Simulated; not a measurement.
From input file to script: CH5BClN, SMILES CNBCl.

```yaml
crystal:
  periodic: [false, false, false]
  atoms:
    - { symbol: C, position_ang: [0.3969, 0.4811, -0.9137] }
    - { symbol: "N", position_ang: [0.2175, -0.7457, -0.2104] }
    - { symbol: B, position_ang: [-0.1451, -0.4896, 1.2477] }
    - { symbol: Cl, position_ang: [-1.658, 0.2615, 1.7456] }
    - { symbol: H, position_ang: [0.6127, 0.3139, -2.0024] }
    - { symbol: H, position_ang: [-0.6081, 1.1116, -0.9115] }
    - { symbol: H, position_ang: [1.1908, 1.1454, -0.4839] }
    - { symbol: H, position_ang: [-0.5409, -1.2551, -0.6313] }
    - { symbol: H, position_ang: [0.6227, -0.8695, 2.1427] }
basis:
  gaussian:
    orbitals: def2-SVP
    point_charges:
      - { charge: -0.5, position_ang: [0.0, 0.0, 4.64] }
hamiltonian:
  xc: hf
```

The script, `deck_ch5bcln.py`:
```python
"""CH5BClN through the session interface."""

import dft as az

deck = {
    "crystal": {
        "periodic": [False, False, False],
        "atoms": [
            {"symbol": "C", "position_ang": [0.3969, 0.4811, -0.9137]},
            {"symbol": "N", "position_ang": [0.2175, -0.7457, -0.2104]},
            {"symbol": "B", "position_ang": [-0.1451, -0.4896, 1.2477]},
            {"symbol": "Cl", "position_ang": [-1.658, 0.2615, 1.7456]},
            {"symbol": "H", "position_ang": [0.6127, 0.3139, -2.0024]},
            {"symbol": "H", "position_ang": [-0.6081, 1.1116, -0.9115]},
            {"symbol": "H", "position_ang": [1.1908, 1.1454, -0.4839]},
            {"symbol": "H", "position_ang": [-0.5409, -1.2551, -0.6313]},
            {"symbol": "H", "position_ang": [0.6227, -0.8695, 2.1427]},
        ],
    },
    "basis": {
        "gaussian": {
            "orbitals": "def2-SVP",
            "point_charges": [{"charge": -0.5, "position_ang": [0.0, 0.0, 4.64]}],
        },
    },
    "hamiltonian": {"xc": "hf"},
}
session = az.Session.from_dict(deck)
r = session.plan(threads=1).execute().report

print("reference energy %16.6f eV" % r["reference_energy_ev"])
print("total energy     %16.6f eV" % r["free_energy_ev"])
print("occupied orbitals outside the frozen core (up, down):", r["n_occupied"], " frozen:", r["n_frozen"], " virtual:", r["n_virtual"])
symbols = ["C", "N", "B", "Cl", "H", "H", "H", "H", "H"]
field = r["mean_field"]
print("<S^2> =", round(abs(field["state"]["spin_squared"]), 4), " all-electron relativity setting:", field["relativity"])
print("passes:", field["passes"])
if "symmetry" in field:
    print("occupied orbitals by irrep:", field["symmetry"]["occupied"])
```

```console
$ python deck_ch5bcln.py
reference energy    -15761.073603 eV
total energy        -15761.073603 eV
occupied orbitals outside the frozen core (up, down): [20, 20]  frozen: 0  virtual: [65, 65]
<S^2> = 0.0  all-electron relativity setting: none
passes: {'evaluations': 11, 'products': 24}
```

These settings explore the input space; basis and method may be short of convergence. The geometry is a force-field or estimated start, not a minimum of this method, and the basis set is short of its limit. It ran for 0.7 s on 1 thread of AMD EPYC 7B13 (Zen 3), with other jobs on the host, peak memory 0.18 GiB.

(Lines on the test bed's own set-up are left out of the output.)
